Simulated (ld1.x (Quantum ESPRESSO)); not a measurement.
# A PAW potential for Dy, from input to tests

Do these settings give a usable potential? It is generated, then checked for transferability, scattering, ghosts and hardness.

The numbers are computed with ld1.x (Quantum ESPRESSO) 7.5 (PBE, scalar-relativistic, spin-unpolarised reference atom).

## Step 1: Starting point

The settings as typed:

| Item | Value |
| --- | --- |
| element | dysprosium (Dy, Z = 66) |
| type | PAW |
| frozen core | [Kr] 4d10 |
| valence charge | 20 |
| reference configuration | 4f10 5s2 5p6 5d0 6s2 6p0 |
| partial waves | 5s (bound): rcut 1.90, rcutus 2.60 bohr; 6s (bound): rcut 1.90, rcutus 2.60 bohr; 5p (bound): rcut 2.05, rcutus 2.60 bohr; 6p (bound, empty): rcut 2.05, rcutus 2.60 bohr; 5d (bound, empty): rcut 3.75, rcutus 4.35 bohr; 5d channel at 2 Ry: rcut 3.75, rcutus 4.35 bohr; 4f (bound): rcut 1.00, rcutus 1.06 bohr; 4f channel at 1.8 Ry: rcut 1.00, rcutus 1.06 bohr |
| local potential | all-electron potential smoothed inside 3.40 bohr (lloc = -2) |
| core correction | Bessel-smoothed model core, default radius (core density twice the valence density) |
| augmentation charge | PSQ, inside the norm-conserving radii |

The outer shells as boxes (Hund's rule for the drawing; the calculation is spin-unpolarised):

```
[Kr] core
4d [↑↓][↑↓][↑↓][↑↓][↑↓]
4f [↑↓][↑↓][↑↓][↑ ][↑ ][↑ ][↑ ]
5s [↑↓]
5p [↑↓][↑↓][↑↓]
5d [  ][  ][  ][  ][  ]
6s [↑↓]
6p [  ][  ][  ]
```

The nodes and maxima of the atom's own shells, from an earlier all-electron run, set the scale for the radii.

All-electron outer shells of the reference configuration (PBE, scalar-relativistic, ld1.x):

| shell | level (eV) | outermost node (bohr) | outermost maximum (bohr) |
| --- | --- | --- | --- |
| 4p | -291.60 | 0.28 | 0.51 |
| 4d | -153.01 | 0.26 | 0.53 |
| 5s | -48.92 | 0.63 | 1.16 |
| 5p | -25.35 | 0.67 | 1.33 |
| 6s | -3.75 | 1.57 | 3.48 |
| 4f | -3.11 | – | 0.54 |
| 5d | -1.17 | 0.76 | 2.11 |
| 6p | -1.16 | 1.93 | 4.82 |

## Step 2: The generation run

The input, Dy.in:

```
 &input
   title='Dy', zed=66., rel=1, dft='PBE', iswitch=3,
   config='[Xe] 4f10 5d0 6s2 6p0',
   nld=4, rlderiv=4.70, eminld=-6.0, emaxld=5.0, deld=0.02
 /
 &inputp
   pseudotype=3, lpaw=.true., tm=.true., lloc=-2, rcloc=3.40,
   nlcc=.true., new_core_ps=.true.,
   which_augfun='PSQ', rmatch_augfun_nc=.true.,
   file_pseudopw='Dy.UPF', file_wfcaegen='ae.wfc', file_wfcncgen='nc.wfc', file_beta='beta', file_chi='chi', file_wfcusgen='us.wfc'
 /
8
5S  1  0   2.00   0.00  1.90  2.60  0.0
6S  2  0   2.00   0.00  1.90  2.60  0.0
5P  2  1   6.00   0.00  2.05  2.60  0.0
6P  3  1   0.00   0.00  2.05  2.60  0.0
5D  3  2   0.00   0.00  3.75  4.35  0.0
5D  3  2   0.00   2.00  3.75  4.35  0.0
4F  4  3  10.00   0.00  1.00  1.06  0.0
4F  4  3   0.00   1.80  1.00  1.06  0.0
 &test
   configts(1)='4f10 5s2 5p6 5d0 6s2 6p0'
 /
```

Started as:

```console
$ ld1.x < Dy.in > Dy.out
```

Output in Dy.out (without the banner and most projector matrices):

```text
     Program LD1 v.7.5
     --------------------------- All-electron run ----------------------------

     Dy
     scalar relativistic calculation

     atomic number is 66.00
     dft =PBE   lsd =0 sic =0 latt =0  beta=0.20 tr2=1.0E-14
     Exchange-correlation= PBE
                           (   1   4   3   4   0   0   0)
     mesh =1265 r(mesh) = 100.51885 a.u. xmin = -7.00 dx = 0.01250
     1 Ry =  13.60569312 eV, c = 137.03599908

     n l     nl                  e(Ry)          e(Ha)          e(eV)
     1 0     1S 1( 2.00)     -3944.1473     -1972.0737    -53662.8578
     2 0     2S 1( 2.00)      -656.7874      -328.3937     -8936.0482
     2 1     2P 1( 6.00)      -582.7096      -291.3548     -7928.1676
     3 0     3S 1( 2.00)      -146.1942       -73.0971     -1989.0740
     3 1     3P 1( 6.00)      -123.4577       -61.7288     -1679.7271
     4 0     4S 1( 2.00)       -28.9153       -14.4576      -393.4120
     4 1     4P 1( 6.00)       -21.4321       -10.7160      -291.5981
     3 2     3D 1(10.00)       -94.2416       -47.1208     -1282.2229
     5 0     5S 1( 2.00)        -3.5954        -1.7977       -48.9178
     5 1     5P 1( 6.00)        -1.8631        -0.9315       -25.3485
     4 2     4D 1(10.00)       -11.2462        -5.6231      -153.0128
     4 3     4F 1(10.00)        -0.2284        -0.1142        -3.1081
     5 2     5D 1( 0.00)        -0.0860        -0.0430        -1.1706
     6 0     6S 1( 2.00)        -0.2753        -0.1377        -3.7460
     6 1     6P 1( 0.00)        -0.0852        -0.0426        -1.1592

     final scf error:  4.5E-15 reached in  29 iterations

     Etot =  -24314.518395 Ry,  -12157.259197 Ha, -330815.875713 eV

     Ekin =   26234.785417 Ry,   13117.392708 Ha,  356942.439526 eV
     Encl =  -59505.737388 Ry,  -29752.868694 Ha, -809616.801953 eV
     Eh   =    9482.429443 Ry,    4741.214722 Ha,  129015.025066 eV
     Exc  =    -525.995867 Ry,    -262.997934 Ha,   -7156.538353 eV

     normalization and overlap integrals

     s(1S/1S) =  1.000000  <r> =   0.0211  <r2> =    0.0006  r(max) =   0.0134
     s(2S/2S) =  1.000000  <r> =   0.0898  <r2> =    0.0095  r(max) =   0.0760
     s(2P/2P) =  1.000000  <r> =   0.0795  <r2> =    0.0077  r(max) =   0.0614
     s(3S/3S) =  1.000000  <r> =   0.2345  <r2> =    0.0628  r(max) =   0.2145
     s(3P/3P) =  1.000000  <r> =   0.2334  <r2> =    0.0631  r(max) =   0.2118
     s(4S/4S) =  1.000000  <r> =   0.5299  <r2> =    0.3169  r(max) =   0.4955
     s(4P/4P) =  1.000000  <r> =   0.5616  <r2> =    0.3588  r(max) =   0.5145
     s(3D/3D) =  1.000000  <r> =   0.2121  <r2> =    0.0528  r(max) =   0.1734
     s(5S/5S) =  1.000000  <r> =   1.3013  <r2> =    1.9082  r(max) =   1.1593
     s(5P/5P) =  1.000000  <r> =   1.5468  <r2> =    2.7304  r(max) =   1.3302
     s(4D/4D) =  1.000000  <r> =   0.6098  <r2> =    0.4317  r(max) =   0.5341
     s(4F/4F) =  1.000000  <r> =   0.8818  <r2> =    1.0934  r(max) =   0.5408
     s(5D/5D) =  1.000000  <r> =   3.5232  <r2> =   16.1394  r(max) =   2.1124
     s(6S/6S) =  1.000000  <r> =   4.1141  <r2> =   19.3101  r(max) =   3.4828
     s(6P/6P) =  1.000000  <r> =   5.9474  <r2> =   40.9488  r(max) =   4.8203

     ------------------------ End of All-electron run ------------------------

     --------------------- Generating PAW atomic setup --------------------

      Generating local potential from pseudized AE potential:
      Matching radius rcloc =   3.4000
      Enforcing V''(0)=0 (lloc=-2)

      Local pseudo, rcloc= 3.440 Estimated cut-off energy=     2.64 Ry

      Computing core charge for nlcc:

       r > 0.75 : true rho core
      Core charge pseudized with two Bessel functions
      Integrated core pseudo-charge :  27.09
      Wfc-us  5S rcutus= 2.613  Estimated cut-off energy=     8.50 Ry
      Wfc-us  6S rcutus= 2.613  Estimated cut-off energy=    17.32 Ry
      Wfc-us  5P rcutus= 2.613  Estimated cut-off energy=    12.61 Ry
      Wfc-us  6P rcutus= 2.613  Estimated cut-off energy=    23.52 Ry
      Wfc-us  5D rcutus= 4.307  Estimated cut-off energy=     6.20 Ry
      Wfc-us  5D rcutus= 4.307  Estimated cut-off energy=     8.44 Ry
      Wfc-us  4F rcutus= 1.062  Estimated cut-off energy=   139.44 Ry
      Wfc-us  4F rcutus= 1.062  Estimated cut-off energy=   164.69 Ry

     Required augmentation: PSQ   radius:    4.350000
      Problem with multipole  5  2:  5  2 l3=  4      0.0000244

     Q pseudized with Bessel functions
     Expected ecutrho=     674.5641 due to l1=  3   l2=  3

     Estimated PAW energy = -777.124642 Ryd

     The PAW screened D coefficients
    -3.61574    -0.70350     0.00000     0.00000     0.00000     0.00000
     0.00000     0.00000
    -0.70350    -1.18216     0.00000     0.00000     0.00000     0.00000
     0.00000     0.00000
     0.00000     0.00000    -2.54348    -0.68757     0.00000     0.00000
     0.00000     0.00000
     0.00000     0.00000    -0.68757    -0.60328     0.00000     0.00000
     0.00000     0.00000
     0.00000     0.00000     0.00000     0.00000    -0.20644     0.10649
     0.00000     0.00000
     0.00000     0.00000     0.00000     0.00000     0.10649     0.25696
     0.00000     0.00000
     0.00000     0.00000     0.00000     0.00000     0.00000     0.00000
   -11.35750    -5.04279
     0.00000     0.00000     0.00000     0.00000     0.00000     0.00000
    -5.04279    -3.96153

     The PAW descreened D coefficients (US)
    -2.94528    -0.83739     0.00000     0.00000     0.00000     0.00000
     0.00000     0.00000
    -0.83739    -1.69201     0.00000     0.00000     0.00000     0.00000
     0.00000     0.00000
     0.00000     0.00000    -2.16975    -0.72073     0.00000     0.00000
     0.00000     0.00000
     0.00000     0.00000    -0.72073    -1.69155     0.00000     0.00000
     0.00000     0.00000
     0.00000     0.00000     0.00000     0.00000     0.18818     0.61498
     0.00000     0.00000
     0.00000     0.00000     0.00000     0.00000     0.61498     0.53155
     0.00000     0.00000
     0.00000     0.00000     0.00000     0.00000     0.00000     0.00000
   -10.04545    -4.23682
     0.00000     0.00000     0.00000     0.00000     0.00000     0.00000
    -4.23682    -3.31159

     ------------------- End of pseudopotential generation -------------------

     [... the all-electron block is printed once more ...]


     Computing logarithmic derivative in   4.67213
     Computing logarithmic derivative in   4.67213
     Computing the partial wave expansion
     R is outside the sphere for l=    0 j= 0.00
     R is outside the sphere for l=    0 j= 0.00
     R is outside the sphere for l=    1 j= 0.00
     R is outside the sphere for l=    1 j= 0.00
     R is outside the sphere for l=    2 j= 0.00
     R is outside the sphere for l=    2 j= 0.00
     R is outside the sphere for l=    3 j= 0.00
     R is outside the sphere for l=    3 j= 0.00

     ---------------------- Testing the pseudopotential ----------------------

     Dy
     scalar relativistic calculation

     atomic number is 66.00   valence charge is 20.00
     dft = SLA  PW   PBX  PBC   lsd =0 sic =0 latt =0  beta=0.20 tr2=1.0E-14
     mesh =1265 r(mesh) = 100.51885 xmin = -7.00 dx = 0.01250

     n l     nl             e AE (Ry)        e PS (Ry)    De AE-PS (Ry)
     4 3     4F   1(10.00)       -0.22844       -0.22860        0.00016
     1 0     5S   1( 2.00)       -3.59539       -3.59552        0.00013
     2 1     5P   1( 6.00)       -1.86308       -1.86320        0.00011
     3 2     5D   1( 0.00)       -0.08603       -0.08610        0.00006
     2 0     6S   1( 2.00)       -0.27532       -0.27537        0.00005
     3 1     6P   1( 0.00)       -0.08520       -0.08524        0.00004

     eps = 2.0E-15  iter =  9

     Etot =  -24314.518395 Ry,  -12157.259197 Ha, -330815.875713 eV
     Etotps =  -777.124659 Ry,    -388.562330 Ha,  -10573.319634 eV

     Ekin =     561.975496 Ry,     280.987748 Ha,    7646.066144 eV
     Encl =   -1096.582936 Ry,    -548.291468 Ha,  -14919.770916 eV
     Ehrt =     283.478404 Ry,     141.739202 Ha,    3856.920172 eV
     Ecxc =    -525.995623 Ry,    -262.997812 Ha,   -7156.535033 eV
     (Ecc =    -106.618395 Ry,     -53.309198 Ha,   -1450.617164 eV)

     ---------------------- End of pseudopotential test ----------------------
```

Run time: 1.3 s. Hardware: 1 thread of Neoverse-V2, shared host. This counts the later configuration tests of the new file too.

All-electron and pseudo partial waves u(r) = r·R(r), from the program's wave files:

| r (bohr) | 6s AE | 6s PS |
| --- | --- | --- |
| 0.217 | 0.0723 | 0.3377 |
| 0.435 | -0.1481 | 0.6050 |
| 0.652 | 0.0426 | 0.7477 |
| 0.870 | 0.2167 | 0.7488 |
| 1.088 | 0.2399 | 0.6243 |
| 1.305 | 0.1589 | 0.4191 |
| 1.522 | 0.0324 | 0.1862 |
| 1.740 | -0.1023 | -0.0298 |
| 1.957 | -0.2241 | -0.2004 |
| 2.175 | -0.3263 | -0.3227 |
| 2.392 | -0.4061 | -0.4063 |
| 2.610 | -0.4658 | -0.4658 |
| 2.827 | -0.5073 | -0.5073 |
| 3.045 | -0.5341 | -0.5341 |
| 3.262 | -0.5484 | -0.5484 |
| 3.480 | -0.5525 | -0.5525 |
| 3.697 | -0.5482 | -0.5482 |
| 3.915 | -0.5370 | -0.5370 |
| 4.132 | -0.5204 | -0.5204 |
| 4.350 | -0.4997 | -0.4997 |
| 4.567 | -0.4761 | -0.4761 |
| 4.785 | -0.4503 | -0.4503 |
| 5.002 | -0.4235 | -0.4235 |
| 5.220 | -0.3962 | -0.3962 |
| 5.437 | -0.3690 | -0.3690 |
| 5.655 | -0.3424 | -0.3424 |

## Step 3: Testing the new file in other configurations

The input, Dy.test.in:

```
 &input
   title='Dy', zed=66., rel=1, dft='PBE', iswitch=2,
   config='[Xe] 4f10 5d0 6s2 6p0'
 /
 &test
   file_pseudo='Dy.UPF', nconf=8,
   configts(1)='4f10 5s2 5p6 5d0 6s2 6p0',
   configts(2)='4f10 5s2 5p6 5d0 6s1 6p0',
   configts(3)='4f10 5s2 5p6 5d0 6s0 6p0',
   configts(4)='4f9 5s2 5p6 5d0 6s0 6p0',
   configts(5)='4f10 5s2 5p6 5d0 6s0 6p2',
   configts(6)='4f10 5s2 5p6 5d0 6s1.5 6p0',
   configts(7)='4f10 5s2 5p6 5d1 6s1 6p0',
   configts(8)='4f9 5s2 5p6 5d1 6s2 6p0'
 /
```

Started as:

```console
$ ld1.x < Dy.test.in > Dy.test.out
```

Dy.test.out, the pseudopotential blocks:

```text
     ---------------------- Testing the pseudopotential ----------------------

     Dy
     scalar relativistic calculation

     atomic number is 66.00   valence charge is 20.00
     dft =SLA  PW   PBX  PBC   lsd =0 sic =0 latt =0  beta=0.20 tr2=1.0E-14
     mesh =1265 r(mesh) = 100.51885 xmin = -7.00 dx = 0.01250

     n l     nl             e AE (Ry)        e PS (Ry)    De AE-PS (Ry)
     4 3     4F   1(10.00)       -0.22844       -0.22860        0.00016
     1 0     5S   1( 2.00)       -3.59539       -3.59552        0.00013
     2 1     5P   1( 6.00)       -1.86308       -1.86320        0.00011
     3 2     5D   1( 0.00)       -0.08603       -0.08610        0.00006
     2 0     6S   1( 2.00)       -0.27532       -0.27537        0.00005
     3 1     6P   1( 0.00)       -0.08520       -0.08524        0.00004

     eps = 8.6E-15  iter =  8

     Etot =  -24314.518395 Ry,  -12157.259197 Ha, -330815.875713 eV
     Etotps =  -777.124658 Ry,    -388.562329 Ha,  -10573.319616 eV

     Ekin =     561.975499 Ry,     280.987749 Ha,    7646.066179 eV
     Encl =   -1096.582938 Ry,    -548.291469 Ha,  -14919.770935 eV
     Ehrt =     283.478404 Ry,     141.739202 Ha,    3856.920174 eV
     Ecxc =    -525.995623 Ry,    -262.997812 Ha,   -7156.535034 eV
     (Ecc =    -106.618395 Ry,     -53.309198 Ha,   -1450.617164 eV)

     ---------------------- End of pseudopotential test ----------------------
```

7 tests gave no usable energy difference (4f10 5s2 5p6 5d0 6s1 6p0; 4f10 5s2 5p6 5d0 6s0 6p0; 4f9 5s2 5p6 5d0 6s0 6p0; 4f10 5s2 5p6 5d0 6s0 6p2; others); the test run stopped with "negative rho".

## Step 4: Does it scatter like the atom?

Taken from the files of the generation run. The phase is arctan(r·u′/u) with u = r·R, unwrapped, with energies in Ry. A pole is an energy at which the radial function vanishes at the test radius. The pseudo phase is shifted by a multiple of π to meet the all-electron one at the reference energy. Levels narrower than the energy grid can be missing from the poles. The last column is the largest difference on the grid between −1 and +1 Ry.

```tsv
channel	radius (bohr)	reference (Ry)	poles AE	poles PS	window around the reference with phases within 0.05 rad (Ry)	largest difference near zero (rad)
s	4.67	-0.28	-3.59, 0.10, 2.60	-3.59, 0.10, 2.62	below 4.2	0.003
p	4.67	-0.09	-1.87, 0.65, 3.35	-1.87, 0.65, 3.45	below 1.7	0.001
d	4.67	-0.09	0.06, 1.76, 4.73	0.06, 1.76	below 0.5	0.260
f	4.67	-0.23	-0.23, 1.41, 3.59	-0.23, 1.41, 3.69	below 2.3	0.009
```

Phases (rad) along the scan:

| E (Ry) | d AE | d PS | s AE | s PS |
| --- | --- | --- | --- | --- |
| -6.00 | 1.483 | 1.483 | 1.481 | 1.481 |
| -5.48 | 1.479 | 1.479 | 1.476 | 1.476 |
| -4.96 | 1.474 | 1.474 | 1.471 | 1.471 |
| -4.44 | 1.469 | 1.469 | 1.465 | 1.465 |
| -3.92 | 1.462 | 1.462 | 1.457 | 1.457 |
| -3.40 | 1.454 | 1.454 | -1.694 | -1.694 |
| -2.88 | 1.444 | 1.444 | -1.706 | -1.706 |
| -2.36 | 1.430 | 1.430 | -1.723 | -1.723 |
| -1.84 | 1.411 | 1.411 | -1.749 | -1.749 |
| -1.32 | 1.380 | 1.381 | -1.796 | -1.796 |
| -0.80 | 1.319 | 1.321 | -1.928 | -1.928 |
| -0.28 | 1.021 | 1.026 | -3.976 | -3.977 |
| 0.24 | -1.779 | -1.766 | -4.778 | -4.777 |
| 0.76 | -3.338 | -3.079 | -5.025 | -5.022 |
| 1.28 | -4.568 | -4.556 | -6.917 | -6.879 |
| 1.80 | -4.721 | -4.720 | -7.695 | -7.690 |
| 2.32 | -4.828 | -4.825 | -7.817 | -7.814 |
| 2.84 | -5.124 | -5.031 | -7.883 | -7.880 |
| 3.36 | -7.459 | -6.804 | -7.950 | -7.946 |
| 3.88 | -7.747 | -7.625 | -8.092 | -8.081 |
| 4.40 | -7.823 | -7.747 | -9.710 | -9.627 |
| 4.92 | -7.870 | -7.800 | -10.803 | -10.806 |

## Step 5: Cutoff and ghost test in a Bessel basis

This step uses the generator's waves and projectors in a separate script. Basis: spherical Bessel functions vanishing at 20 bohr, q² up to the cutoff; potential fixed at the reference.

All-electron valence levels (Ry): 5s -3.5954, 6s -0.2753, 5p -1.8631, 6p -0.0852, 5d -0.0860, 4f -0.2284. The lowest levels of each channel (Ry) by cutoff; the last column sums, over occupied levels, occupation times the distance from the level at 400 Ry. A positive value at high cutoff is not a bound level.

| cutoff (Ry) | s #1 | s #2 | p #1 | p #2 | d #1 | f #1 | Σ f·Δε (mRy) |
| --- | --- | --- | --- | --- | --- | --- | --- |
| 8 | -3.5945 | -0.2355 | -1.8505 | -0.0653 | -0.0860 | 0.0947 | 3388.6 |
| 15 | -3.5953 | -0.2746 | -1.8627 | -0.0813 | -0.0860 | 0.0947 | 3235.5 |
| 25 | -3.5954 | -0.2753 | -1.8631 | -0.0850 | -0.0860 | 0.0947 | 3232.2 |
| 40 | -3.5954 | -0.2753 | -1.8631 | -0.0852 | -0.0860 | 0.0946 | 3231.7 |
| 55 | -3.5954 | -0.2753 | -1.8631 | -0.0852 | -0.0860 | 0.0946 | 3231.5 |
| 90 | -3.5954 | -0.2753 | -1.8631 | -0.0852 | -0.0860 | -0.1390 | 895.5 |
| 120 | -3.5954 | -0.2753 | -1.8631 | -0.0852 | -0.0860 | -0.2253 | 31.9 |
| 180 | -3.5954 | -0.2753 | -1.8631 | -0.0852 | -0.0860 | -0.2278 | 7.1 |
| 260 | -3.5954 | -0.2753 | -1.8631 | -0.0852 | -0.0860 | -0.2284 | 1.3 |
| 300 | -3.5954 | -0.2753 | -1.8631 | -0.0852 | -0.0860 | -0.2285 | 0.4 |
| 400 | -3.5954 | -0.2753 | -1.8631 | -0.0852 | -0.0860 | -0.2285 | 0.0 |

The sum stays within 10 mRy from 180 Ry and within 1 mRy from 300 Ry. The sum leaves out empty levels, which can need more. Ghost test: no level below the all-electron spectrum of its channel (s, p, d, f tested).

## Step 6: Outcome

| quantity | value |
| --- | --- |
| cutoffs for 10 and 1 mRy, occupied levels | 180 Ry and 300 Ry |
| bound ghosts | none found |
| configuration tests | no usable energy difference |
| largest phase difference near zero energy, channels read | 0.260 rad |
| lowest eigenvalue of the overlap (Bessel basis) | 0.084 (p) |
| density cutoff estimated by the generator | 675 Ry |

**Reading.** The test run broke off, so later configurations gave nothing; no test gave an energy difference. It counts as very hard, with 180 Ry needed at the looser tolerance. The slowest occupied level is 4f: taken alone it needs 180 Ry to come within 1 mRy, against 15 Ry for 6s. It is free of bound ghosts as far as tested. Near zero energy the largest phase difference among the channels read is 0.26 rad, in the d channel. All of this concerns the isolated atom, not yet a solid.
